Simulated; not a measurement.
# B4Te3Cl: one candidate of a structure search, part 2 of 4

Aim: relax a trial structure of B4Te3Cl and see where it ends.

DFT PBE, scalar-relativistic, plane waves, PAW. The steps go on from the part before.

**3. Coarse relaxation**

Input file input.yaml:

```yaml
crystal:
  lattice:
    - [6.1235134, 0.0, 0.0]
    - [-3.0617567, 5.30311817, 0.0]
    - [0.0, 0.0, 4.99507195]
  atoms:
    - { symbol: B, position: [0.33333333, 0.66666667, 0.0] }
    - { symbol: B, position: [0.66666667, 0.33333333, 0.0] }
    - { symbol: B, position: [0.33333333, 0.66666667, 0.5] }
    - { symbol: B, position: [0.66666667, 0.33333333, 0.5] }
    - { symbol: Te, position: [0.5, 0.0, 0.0] }
    - { symbol: Te, position: [0.0, 0.5, 0.0] }
    - { symbol: Te, position: [0.5, 0.5, 0.0] }
    - { symbol: Cl, position: [0.0, 0.0, 0.0] }
basis:
  ecutwfc: 420
kpoints:
  mp_grid: { grid: [3, 3, 4] }
hamiltonian:
  xc: pbe
scf:
  occupations: { method: gaussian, width: 0.1 }
  lower_state_search: "off"
output:
  forces: true
  stress: true
  eigenvalues: true
relax:
  adjacent_minimum: "off"
  f_tol: 0.04
  max_steps: 70
  cell: { stress_tol: 0.4 }
```

Launch:

```sh
$ dft run input.yaml --threads 1 --pin off --max-ram 2048MiB --backend cpu --events-out ev --progress --plain --runs-dir out
```

The log of the run:

```text
Warning: RAYON_NUM_THREADS=1 ignored (pool sized by the plan → 1); use --threads N
Engine: dft, x86_64-unknown-linux-gnu
Pseudopotentials: kind: paw
Pseudopotential: B, paw, valence charge 3, recommended cutoff 420 eV (normal), B.paw
Pseudopotential: Te, paw, valence charge 16, recommended cutoff 420 eV (normal), Te.paw
Pseudopotential: Cl, paw, valence charge 7, recommended cutoff 420 eV (normal), Cl.paw
Functional definition: PBE
  parameter kappa = 0.804
  parameter beta = 0.06672455060314922
  exchange = pbe_x(kappa = kappa, mu = beta*pi^2/3)
  correlation = pbe_c(beta = beta)
Crystal: 8 atoms, lattice volume = 162.209 Å³
Basis set: ecut = 420 eV, 3167 PW (Γ), exchange–correlation on 90×90×72 points (8 copies of the dense FFT grid, shifted against one another)
Bands: 42, of which v1, the nominal top of the filled ones, is band 34 counted from 1 (33 counted from 0)
Symmetry: 24 space group operations
Space group: P6/mmm (ITA 191), of the structure as read, at distance tolerance 5.5e-5 Å
k-points: 9 of 36
Non-local potential: B, projectors of the file, l = 0: 2, l = 1: 2, l = 2: 1
Non-local potential: Te, projectors of the file, l = 0: 2, l = 1: 2, l = 2: 2, l = 3: 2
Non-local potential: Cl, projectors of the file, l = 0: 2, l = 1: 2, l = 2: 2
PAW form: soft (Blöchl's): semilocal exchange-correlation on the pseudo side does not see the compensation charge
PAW one-centre angular grid: B, 110 points (default); XC on 64 Gauss nodes
PAW one-centre angular grid: Te, 590 points (default); XC on 64 Gauss nodes
PAW one-centre angular grid: Cl, 110 points (default); XC on 64 Gauss nodes
Initial density: superposition of atomic densities (neutral atoms: chi_scale 0, normalization atom), corrected by the library's trained network
Initial wavefunctions: pseudopotential atomic-orbital guess
Functional: x = pbe(κ = 0.804, μ = 0.2195149727645171), c = pbe(β = 0.06672455060314922)
SCF iter   1: F=—  HF=-22617.014109 eV  |F-HF|=—  |Δ(HF+E_count)|=         —  Δρ=9.79e-3  dr2=3.16e-1  ethr=1.77e-3  ⟨swp⟩=6.4  Hψ=1612  notcnv=0
preconditioner: auto → LDOS  [metal: Δε(μ)=0.039 eV  Ē_g=9.015 eV  σ=0.100 eV  W_gap=0.22  n_scr=26 (ndim 8)  ℏωp=17.7 eV  f_vac=0.105  D(μ)=8.52/eV (n_scr^D=70)  β→1.0]
SCF iter   2: F=—  HF=-22616.980649 eV  |F-HF|=—  |Δ(HF+E_count)|=   3.35e-2  Δρ=3.82e-3  dr2=2.57e-2  ethr=4.72e-4  ⟨swp⟩=2.1  Hψ=486  notcnv=0  defer=22
SCF iter   3: F=—  HF=-22616.981130 eV  |F-HF|=—  |Δ(HF+E_count)|=   4.81e-4  Δρ=1.26e-3  dr2=5.44e-3  ethr=3.83e-5  ⟨swp⟩=2.0  Hψ=643  notcnv=0  defer=22
SCF iter   4: F=—  HF=-22616.979910 eV  |F-HF|=—  |Δ(HF+E_count)|=   1.22e-3  Δρ=5.15e-4  dr2=8.86e-4  ethr=8.12e-6  ⟨swp⟩=2.1  Hψ=629  notcnv=0  defer=22
SCF iter   5: F=—  HF=-22616.979839 eV  |F-HF|=—  |Δ(HF+E_count)|=   7.13e-5  Δρ=2.81e-4  dr2=3.23e-4  ethr=1.32e-6  ⟨swp⟩=2.8  Hψ=649  notcnv=0  defer=22
SCF iter   6: F=—  HF=-22616.979765 eV  |F-HF|=—  |Δ(HF+E_count)|=   7.38e-5  Δρ=6.52e-5  dr2=1.60e-5  ethr=4.82e-7  ⟨swp⟩=2.3  Hψ=511  notcnv=0  defer=22
SCF iter   7: F=—  HF=-22616.979797 eV  |F-HF|=—  |Δ(HF+E_count)|=   3.13e-5  Δρ=2.44e-5  dr2=1.25e-6  ethr=2.38e-8  ⟨swp⟩=2.2  Hψ=485  notcnv=0  defer=22
SCF iter   8: F=—  HF=-22616.979796 eV  |F-HF|=—  |Δ(HF+E_count)|=   1.02e-7  Δρ=8.16e-6  dr2=2.12e-7  ethr=1.86e-9  ⟨swp⟩=2.0  Hψ=512  notcnv=0  defer=22
SCF iter   9: F=-22616.979796 eV  HF=-22616.979796 eV  |F-HF|=1.08e-9  |Δ(HF+E_count)|=   3.61e-8  Δρ=1.67e-6  dr2=4.90e-9  ethr=1.49e-10  ⟨swp⟩=12.0  Hψ=1734  notcnv=0
SCF 1 converged in 9 iterations: F = -22616.979796 eV  dr2 = 4.90e-9
relax step   1: F+E_penalty+E_count = -22616.97979637 eV  Δ(F+E_penalty+E_count) = +0.000e0 eV  max|allowed force component| = 8.066e-17 eV/Å  Δτ_max = 0.0000 Å  P = +43.193 GPa  Ω = 162.209 Å³  (9 SCF iters, dr2 threshold 1.00e-7 eV, accepted)
Crystal: 8 atoms, lattice volume = 177.985 Å³
Basis set: ecut = 420 eV, 3485 PW (Γ), exchange–correlation on 90×90×72 points (8 copies of the dense FFT grid, shifted against one another)
Initial density: handed on by an earlier stage of this run
Initial wavefunctions: those handed on with the density
SCF iter   1: F=—  HF=-22622.859797 eV  |F-HF|=—  |Δ(HF+E_count)|=         —  Δρ=2.42e-2  dr2=2.39e0  ethr=3.10e-3  ⟨swp⟩=8.3  Hψ=1605  notcnv=0
preconditioner: auto → LDOS  [insulator: Δε(μ)=0.176 eV  Ē_g=8.511 eV  σ=0.100 eV  W_gap=0.79  n_scr=32 (ndim 8)  ℏωp=16.9 eV  f_vac=0.126  D(μ)=3.46/eV (n_scr^D=20)  ε∞_Penn≈5.0  β→1.0]
SCF iter   2: F=—  HF=-22622.360174 eV  |F-HF|=—  |Δ(HF+E_count)|=   5.00e-1  Δρ=1.50e-2  dr2=7.87e-1  ethr=3.10e-3  ⟨swp⟩=3.1  Hψ=699  notcnv=0  defer=25
SCF iter   3: F=—  HF=-22622.220239 eV  |F-HF|=—  |Δ(HF+E_count)|=   1.40e-1  Δρ=2.36e-3  dr2=2.07e-2  ethr=1.17e-3  ⟨swp⟩=2.6  Hψ=637  notcnv=0  defer=25
SCF iter   4: F=—  HF=-22622.217832 eV  |F-HF|=—  |Δ(HF+E_count)|=   2.41e-3  Δρ=6.44e-4  dr2=1.42e-3  ethr=3.09e-5  ⟨swp⟩=2.0  Hψ=501  notcnv=0  defer=25
SCF iter   5: F=—  HF=-22622.217744 eV  |F-HF|=—  |Δ(HF+E_count)|=   8.77e-5  Δρ=3.06e-4  dr2=3.46e-4  ethr=2.12e-6  ⟨swp⟩=2.0  Hψ=422  notcnv=0  defer=25
SCF iter   6: F=—  HF=-22622.217767 eV  |F-HF|=—  |Δ(HF+E_count)|=   2.27e-5  Δρ=8.72e-5  dr2=3.59e-5  ethr=5.16e-7  ⟨swp⟩=2.0  Hψ=427  notcnv=0  defer=25
SCF iter   7: F=—  HF=-22622.217761 eV  |F-HF|=—  |Δ(HF+E_count)|=   5.45e-6  Δρ=2.39e-5  dr2=2.33e-6  ethr=5.35e-8  ⟨swp⟩=2.2  Hψ=488  notcnv=0  defer=25
SCF iter   8: F=-22622.217761 eV  HF=-22622.217761 eV  |F-HF|=1.64e-7  |Δ(HF+E_count)|=   4.48e-7  Δρ=7.26e-6  dr2=2.17e-7  ethr=1.19e-9  ⟨swp⟩=12.1  Hψ=1784  notcnv=0
SCF 2 converged in 8 iterations: F = -22622.217761 eV  dr2 = 2.17e-7
relax step   2: F+E_penalty+E_count = -22622.21776062 eV  Δ(F+E_penalty+E_count) = -5.238e0 eV  max|allowed force component| = 9.714e-17 eV/Å  Δτ_max = 0.0000 Å  P = +25.061 GPa  Ω = 177.985 Å³  energy of the carried Pulay correction = -6.782e-3 eV  (8 SCF iters, dr2 threshold 8.00e-7 eV, accepted)
Crystal: 8 atoms, lattice volume = 191.211 Å³
Basis set: ecut = 420 eV, 3737 PW (Γ), exchange–correlation on 90×90×72 points (8 copies of the dense FFT grid, shifted against one another)
iter 1 solved again at ethr=1.62e-3 eV; its pass at ethr=3.10e-3 eV (dr2=1.08e0 eV) is discarded
SCF iter   1: F=—  HF=-22625.953942 eV  |F-HF|=—  |Δ(HF+E_count)|=         —  Δρ=1.62e-2  dr2=1.09e0  ethr=1.62e-3  ⟨swp⟩=1.1  Hψ=2157  notcnv=0
preconditioner: auto → LDOS  [metal: Δε(μ)=0.094 eV  Ē_g=7.935 eV  σ=0.100 eV  W_gap=0.48  n_scr=44 (ndim 8)  ℏωp=16.3 eV  f_vac=0.136  D(μ)=3.17/eV (n_scr^D=20)  β→1.0]
SCF iter   2: F=—  HF=-22625.713345 eV  |F-HF|=—  |Δ(HF+E_count)|=   2.41e-1  Δρ=8.99e-3  dr2=4.20e-1  ethr=1.62e-3  ⟨swp⟩=3.1  Hψ=635  notcnv=0
SCF iter   3: F=—  HF=-22625.665128 eV  |F-HF|=—  |Δ(HF+E_count)|=   4.82e-2  Δρ=2.15e-3  dr2=9.11e-3  ethr=6.27e-4  ⟨swp⟩=2.0  Hψ=507  notcnv=0  defer=7
SCF iter   4: F=—  HF=-22625.666040 eV  |F-HF|=—  |Δ(HF+E_count)|=   9.12e-4  Δρ=4.75e-4  dr2=5.45e-4  ethr=1.36e-5  ⟨swp⟩=2.0  Hψ=434  notcnv=0  defer=7
SCF iter   5: F=—  HF=-22625.666211 eV  |F-HF|=—  |Δ(HF+E_count)|=   1.71e-4  Δρ=1.24e-4  dr2=5.43e-5  ethr=8.14e-7  ⟨swp⟩=2.0  Hψ=523  notcnv=0  defer=7
SCF iter   6: F=—  HF=-22625.666214 eV  |F-HF|=—  |Δ(HF+E_count)|=   2.81e-6  Δρ=3.02e-5  dr2=3.14e-6  ethr=8.10e-8  ⟨swp⟩=2.0  Hψ=410  notcnv=0  defer=7
SCF iter   7: F=-22625.666213 eV  HF=-22625.666213 eV  |F-HF|=2.85e-7  |Δ(HF+E_count)|=   3.92e-8  Δρ=8.67e-6  dr2=3.12e-7  ethr=1.19e-9  ⟨swp⟩=10.2  Hψ=1754  notcnv=0
SCF 3 converged in 7 iterations: F = -22625.666213 eV  dr2 = 3.12e-7
relax step   3: F+E_penalty+E_count = -22625.66621320 eV  Δ(F+E_penalty+E_count) = -3.448e0 eV  max|allowed force component| = 3.258e-16 eV/Å  Δτ_max = 0.0000 Å  P = +13.938 GPa  Ω = 191.211 Å³  energy of the carried Pulay correction = -1.215e-2 eV  (7 SCF iters, dr2 threshold 8.00e-7 eV, accepted)
[... from here on, the SCF cycles and remarks between the steps are left out ...]
relax step   4: F+E_penalty+E_count = -22627.99755487 eV  Δ(F+E_penalty+E_count) = -2.331e0 eV  max|allowed force component| = 2.313e-17 eV/Å  Δτ_max = 0.0000 Å  P = +6.397 GPa  Ω = 199.863 Å³  energy of the carried Pulay correction = -1.567e-2 eV  (7 SCF iters, dr2 threshold 8.00e-7 eV, accepted)
relax step   5: F+E_penalty+E_count = -22629.27852257 eV  Δ(F+E_penalty+E_count) = -1.281e0 eV  max|allowed force component| = 6.424e-17 eV/Å  Δτ_max = 0.0000 Å  P = +3.326 GPa  Ω = 200.663 Å³  energy of the carried Pulay correction = -1.633e-2 eV  (6 SCF iters, dr2 threshold 8.00e-7 eV, accepted)
relax step   6: F+E_penalty+E_count = -22630.45365766 eV  Δ(F+E_penalty+E_count) = -1.175e0 eV  max|allowed force component| = 4.426e-16 eV/Å  Δτ_max = 0.0000 Å  P = +1.252 GPa  Ω = 198.304 Å³  energy of the carried Pulay correction = -1.583e-2 eV  (7 SCF iters, dr2 threshold 8.00e-7 eV, accepted)
relax step   7: F+E_penalty+E_count = -22631.81893088 eV  Δ(F+E_penalty+E_count) = -1.365e0 eV  max|allowed force component| = 2.388e-16 eV/Å  Δτ_max = 0.0000 Å  P = -0.566 GPa  Ω = 192.535 Å³  energy of the carried Pulay correction = -1.405e-2 eV  (7 SCF iters, dr2 threshold 8.00e-7 eV, accepted)
relax step   8: F+E_penalty+E_count = -22633.09148627 eV  Δ(F+E_penalty+E_count) = -1.273e0 eV  max|allowed force component| = 3.290e-16 eV/Å  Δτ_max = 0.0000 Å  P = -1.173 GPa  Ω = 184.963 Å³  energy of the carried Pulay correction = -1.147e-2 eV  (7 SCF iters, dr2 threshold 8.00e-7 eV, accepted)
relax step   9: F+E_penalty+E_count = -22634.63943275 eV  Δ(F+E_penalty+E_count) = -1.548e0 eV  max|allowed force component| = 9.714e-17 eV/Å  Δτ_max = 0.0000 Å  P = +0.367 GPa  Ω = 176.539 Å³  energy of the carried Pulay correction = -8.421e-3 eV  (8 SCF iters, dr2 threshold 8.00e-7 eV, accepted)
relax step  10: F+E_penalty+E_count = -22635.79902282 eV  Δ(F+E_penalty+E_count) = -1.160e0 eV  max|allowed force component| = 8.095e-17 eV/Å  Δτ_max = 0.0000 Å  P = +4.413 GPa  Ω = 167.864 Å³  energy of the carried Pulay correction = -5.095e-3 eV  (10 SCF iters, dr2 threshold 8.00e-7 eV, accepted)
relax step  11: F+E_penalty+E_count = -22635.98496900 eV  Δ(F+E_penalty+E_count) = -1.859e-1 eV  max|allowed force component| = 1.399e-16 eV/Å  Δτ_max = 0.0000 Å  P = +4.856 GPa  Ω = 168.079 Å³  energy of the carried Pulay correction = -5.437e-3 eV  (8 SCF iters, dr2 threshold 8.00e-7 eV, accepted)
relax step  12: F+E_penalty+E_count = -22636.13136287 eV  Δ(F+E_penalty+E_count) = -1.464e-1 eV  max|allowed force component| = 1.278e-16 eV/Å  Δτ_max = 0.0000 Å  P = +0.669 GPa  Ω = 173.989 Å³  energy of the carried Pulay correction = -7.854e-3 eV  (9 SCF iters, dr2 threshold 8.00e-7 eV, accepted)
relax step  13: F+E_penalty+E_count = -22636.13397068 eV  Δ(F+E_penalty+E_count) = -2.608e-3 eV  max|allowed force component| = 4.048e-17 eV/Å  Δτ_max = 0.0000 Å  P = -0.244 GPa  Ω = 175.552 Å³  energy of the carried Pulay correction = -8.522e-3 eV  (5 SCF iters, dr2 threshold 8.00e-7 eV, accepted)
relax step  14: F+E_penalty+E_count = -22637.09053172 eV  Δ(F+E_penalty+E_count) = -9.566e-1 eV  max|allowed force component| = 4.568e-17 eV/Å  Δτ_max = 0.0000 Å  P = +5.650 GPa  Ω = 175.552 Å³  stress off target by 8.36e0 GPa  SCF on the basis re-selected at this cell (its energy is not comparable with the rows above)  (7 SCF iters)
relax step  15: F+E_penalty+E_count = -22637.53508630 eV  Δ(F+E_penalty+E_count) = -4.446e-1 eV  max|allowed force component| = 9.787e-17 eV/Å  Δτ_max = 0.0000 Å  P = +3.023 GPa  Ω = 186.853 Å³  energy of the carried Pulay correction = -5.416e-3 eV  (8 SCF iters, dr2 threshold 8.00e-7 eV, accepted)
relax step  16: F+E_penalty+E_count = -22637.80360840 eV  Δ(F+E_penalty+E_count) = -2.685e-1 eV  max|allowed force component| = 8.092e-17 eV/Å  Δτ_max = 0.0000 Å  P = +1.036 GPa  Ω = 200.193 Å³  energy of the carried Pulay correction = -1.445e-2 eV  (7 SCF iters, dr2 threshold 8.00e-7 eV, accepted)
relax step  17: F+E_penalty+E_count = -22637.84737421 eV  Δ(F+E_penalty+E_count) = -4.377e-2 eV  max|allowed force component| = 1.104e-16 eV/Å  Δτ_max = 0.0000 Å  P = +0.027 GPa  Ω = 208.380 Å³  energy of the carried Pulay correction = -2.137e-2 eV  (5 SCF iters, dr2 threshold 8.00e-7 eV, accepted)
Basis set: ecut = 420 eV, 4085 PW (Γ), exchange–correlation on 120×120×48 points (8 copies of the dense FFT grid, shifted against one another)
iter 1 solved again at ethr=1.24e-7 eV; its pass at ethr=3.10e-3 eV (dr2=8.34e-5 eV) is discarded
SCF iter   1: F=—  HF=-22637.863637 eV  |F-HF|=—  |Δ(HF+E_count)|=         —  Δρ=4.08e-4  dr2=3.70e-5  ethr=1.24e-7  ⟨swp⟩=3.6  Hψ=2602  notcnv=0
preconditioner: auto → LDOS  [insulator: Δε(μ)=0.149 eV  Ē_g=8.276 eV  σ=0.100 eV  W_gap=0.66  n_scr=44 (ndim 8)  ℏωp=15.6 eV  f_vac=0.165  D(μ)=2.42/eV (n_scr^D=12)  ε∞_Penn≈4.6  β→1.0]
SCF iter   2: F=—  HF=-22637.871462 eV  |F-HF|=—  |Δ(HF+E_count)|=   7.83e-3  Δρ=4.08e-5  dr2=6.76e-6  ethr=5.52e-8  ⟨swp⟩=2.0  Hψ=542  notcnv=0
SCF iter   3: F=—  HF=-22637.871456 eV  |F-HF|=—  |Δ(HF+E_count)|=   6.03e-6  Δρ=8.56e-6  dr2=1.15e-7  ethr=1.01e-8  ⟨swp⟩=2.0  Hψ=540  notcnv=0
SCF iter   4: F=—  HF=-22637.871517 eV  |F-HF|=—  |Δ(HF+E_count)|=   6.09e-5  Δρ=1.70e-6  dr2=7.04e-9  ethr=1.71e-10  ⟨swp⟩=2.3  Hψ=587  notcnv=0
SCF iter   5: F=-22637.871517 eV  HF=-22637.871517 eV  |F-HF|=1.49e-9  |Δ(HF+E_count)|=  3.86e-10  Δρ=4.92e-7  dr2=5.84e-10  ethr=7.64e-12  ⟨swp⟩=7.3  Hψ=1403  notcnv=0
SCF 18 converged in 5 iterations: F = -22637.871517 eV  dr2 = 5.84e-10
relax step  18: F+E_penalty+E_count = -22637.87151722 eV  Δ(F+E_penalty+E_count) = -2.414e-2 eV  max|allowed force component| = 7.777e-17 eV/Å  Δτ_max = 0.0000 Å  P = +0.056 GPa  Ω = 208.380 Å³  stress off target by 8.98e-2 GPa  SCF on the basis re-selected at this cell (its energy is not comparable with the rows above)  (5 SCF iters)
basis re-selected at this cell: Δ(F+E_penalty+E_count) = -2.414e-2 eV, ΔP = +0.029 GPa vs the last step (what re-selecting the basis moved, of the pressure what is left beyond the Pulay correction that the steps carried, after the strain that the cell walked since its last selection, with what the two solves' SCF thresholds leave and, on support functions, any second-order correction that the steps lacked; it is no measure of the basis error at this ecutwfc). The dense FFT grid was sized anew with the basis: this SCF ran on 60×60×24 points, the steps before it on 54×54×24, so part of this shift can come from that change (see relax.cell in the input reference). This SCF's stress stands 8.98e-2 GPa from its target on what of the cell is left free (relax.cell.stress_tol is 4.00e-1 GPa) and its largest allowed force component is 7.78e-17 eV/Å (relax.f_tol is 4.00e-2 eV/Å): within both
SCF converged after 5 iterations
Free energy (F): -22637.871517 eV
Harris-Foulkes:  -22637.871517 eV  (|F-HF|=1.49e-9)
Internal energy: -22637.859371 eV  (E = F + TS)
E sigma→0 (E₀):  -22637.865444 eV
Entropy (-TS):   -0.012146 eV (-1.518 meV/atom)
Fermi energy:    3.765582 eV
--- Per-component energies (eV) ---
  E_band       = -1027.656284
  E_kinetic    = 878.072645
  E_local      = -6098.166119  (includes V_loc(G=0)·N_el)
  E_nonlocal   = -851.129906
  E_hartree    = 3381.602761
  E_xc         = -600.195401
  E_vxc        = -575.286922  (∫ρ·V_xc dr)
  E_paw        = -14958.707933  (= ΣΔE_a)
  E_vpaw       = -1144.350916  (= ΣTr[D̂ρ^β])
  E_aug_tail   = -0.000493  (compensation charges beyond the density's cutoff)
  E_ewald      = -4389.334926
  E_smearing   = -0.012146  (= −TS)
  E_closure    = 0.000000  (closes the sum)
  Σ components = -22637.871517   (vs F -22637.871517, Δ=0.00e0)
--- Forces (eV/Å), atoms counted from 1 ---
  atom   1  B      0.00000000    -0.00000000    -0.00000000
  atom   2  B      0.00000000     0.00000000     0.00000000
  atom   3  B     -0.00000000    -0.00000000     0.00000000
  atom   4  B     -0.00000000     0.00000000    -0.00000000
  atom   5  Te    -0.00000000     0.00000000     0.00000000
  atom   6  Te     0.00000000     0.00000000     0.00000000
  atom   7  Te     0.00000000     0.00000000     0.00000000
  atom   8  Cl    -0.00000000    -0.00000000     0.00000000
  max |Σ_I F_I| component: 1.62e-17 eV/Å
--- Stress (GPa, compression-positive) ---
        0.089814      -0.000000       0.000000
        0.000000       0.089814       0.000000
        0.000000       0.000000      -0.011264
  P = ⅓ Tr σ = 0.0561 GPa (0.561 kbar)
--- Band table (eV; the first three rows and the last of 9) ---
  k-point 0: bands = ["-32.8921", "-32.8906", "-32.8906", "-32.8393", "-32.8389", "-32.8389", "-32.7877", "-32.7877", "-32.7865", "-32.6822", "-32.6820", "-32.6820", "-32.6568", "-32.6568", "-32.6567", "-9.2595", "-9.0080", "-7.7282", "-7.7282", "-6.7909", "-3.4457", "-1.5338", "-1.5338", "-0.1805", "-0.0543", "1.8498", "1.8498", "2.5484", "2.5484", "2.8851", "3.0294", "3.0294", "4.4407", "5.0352", "7.2506", "7.2506", "7.7354", "8.1529", "8.1529", "8.7400", "9.0893", "9.6468"]
  k-point 1: bands = ["-32.8768", "-32.8753", "-32.8753", "-32.8490", "-32.8486", "-32.8486", "-32.7869", "-32.7869", "-32.7858", "-32.6660", "-32.6660", "-32.6659", "-32.6620", "-32.6618", "-32.6618", "-8.9918", "-8.2759", "-6.9638", "-6.9638", "-6.1406", "-3.1037", "-1.6151", "-1.5976", "-0.7059", "-0.7059", "2.4497", "2.4497", "2.4637", "2.4637", "2.8392", "3.4081", "3.4081", "3.5657", "3.6068", "3.6068", "3.8068", "5.6147", "6.8512", "6.8512", "9.7860", "10.1244", "10.1244"]
  k-point 2: bands = ["-32.8639", "-32.8624", "-32.8624", "-32.8587", "-32.8582", "-32.8582", "-32.7861", "-32.7861", "-32.7850", "-32.6753", "-32.6753", "-32.6752", "-32.6392", "-32.6391", "-32.6391", "-8.6991", "-6.9774", "-5.7448", "-5.7448", "-4.7184", "-4.2529", "-3.7044", "-1.5238", "-0.5444", "-0.5444", "0.7748", "0.7748", "1.2158", "1.6029", "3.1320", "3.1320", "4.0829", "4.0829", "4.0882", "4.0882", "4.4988", "5.8020", "5.8020", "6.2304", "6.4063", "6.4063", "9.7675"]
  k-point 8: bands = ["-32.8632", "-32.8632", "-32.8624", "-32.8585", "-32.8585", "-32.8582", "-32.7861", "-32.7855", "-32.7855", "-32.6753", "-32.6753", "-32.6753", "-32.6391", "-32.6391", "-32.6391", "-8.6985", "-6.5745", "-6.5745", "-5.7467", "-4.0124", "-4.0124", "-3.2011", "-3.2011", "-0.5489", "0.2504", "0.2504", "0.9216", "1.5752", "2.7625", "2.7625", "3.2417", "3.2662", "3.2662", "4.1676", "4.3579", "4.3579", "5.2862", "5.2862", "6.2151", "6.7398", "9.1170", "9.1170"]
--- Relaxed structure (16 steps of the walk, 16 accepted, 2 SCFs on fresh bases) ---
  F+E_penalty+E_count = -22637.87151722 eV   max|allowed force component| = 7.777e-17 eV/Å   (the final SCF, on the basis selected at the relaxed cell)
  cell:  # Å, volume = 208.3797 Å³
    - [8.734891243921505, 1.1533168695639939e-33, 0.0]
    - [-4.367445621960752, 7.564637716530278, 0.0]
    - [0.0, 0.0, 3.153622902111214]
  atoms:
    - { symbol: B, position: [0.33333333333333337, 0.6666666666666667, 0.0] }
    - { symbol: B, position: [0.6666666666666665, 0.33333333333333337, 0.0] }
    - { symbol: B, position: [0.33333333333333337, 0.6666666666666667, 0.5000000000000001] }
    - { symbol: B, position: [0.6666666666666665, 0.33333333333333337, 0.5000000000000001] }
    - { symbol: Te, position: [0.5, -2.8372604976067673e-35, 0.0] }
    - { symbol: Te, position: [5.551115123125783e-17, 0.5000000000000001, 0.0] }
    - { symbol: Te, position: [0.5, 0.5000000000000001, 0.0] }
    - { symbol: Cl, position: [-4.792110935941063e-35, 1.8574598724332319e-34, 0.0] }
```

Run time: 46 s. Hardware: 1 thread of Intel Xeon 6975P-C (Granite Rapids), shared host; peak memory 0.51 GiB.

Step by step:

```csv
step,energy from step 1 (eV/cell),largest force component (eV/Å),pressure (GPa),volume (Å³)
1,0.0000,0.0000,43.19,162.21
2,-5.2380,0.0000,25.06,177.98
3,-8.6864,0.0000,13.94,191.21
4,-11.0178,0.0000,6.40,199.86
5,-12.2987,0.0000,3.33,200.66
6,-13.4739,0.0000,1.25,198.30
7,-14.8391,0.0000,-0.57,192.54
8,-16.1117,0.0000,-1.17,184.96
9,-17.6596,0.0000,0.37,176.54
10,-18.8192,0.0000,4.41,167.86
11,-19.0052,0.0000,4.86,168.08
12,-19.1516,0.0000,0.67,173.99
13,-19.1542,0.0000,-0.24,175.55
14,-20.1107,0.0000,5.65,175.55
15,-20.5553,0.0000,3.02,186.85
16,-20.8238,0.0000,1.04,200.19
17,-20.8676,0.0000,0.03,208.38
18,-20.8917,0.0000,0.06,208.38
```

Step 1 is the start. Steps 14, 18 each repeat the geometry before them on a plane-wave basis chosen anew, so the energy can jump there without any move.

|  | before | after | change |
| --- | --- | --- | --- |
| a (Å) | 6.124 | 8.735 | +42.6 % |
| b (Å) | 6.124 | 8.735 | +42.6 % |
| c (Å) | 4.995 | 3.154 | -36.9 % |
| volume (Å³/atom) | 20.28 | 26.05 | +28.5 % |
| shortest distance (Å) | 1.768 | 1.577 | -10.8 % |
| space group (0.01 Å) | P6/mmm | P6/mmm | same |

The run keeps the 24 symmetry operations of the start, so it could not have lowered the symmetry.

(Continued in part 3 of 4.)
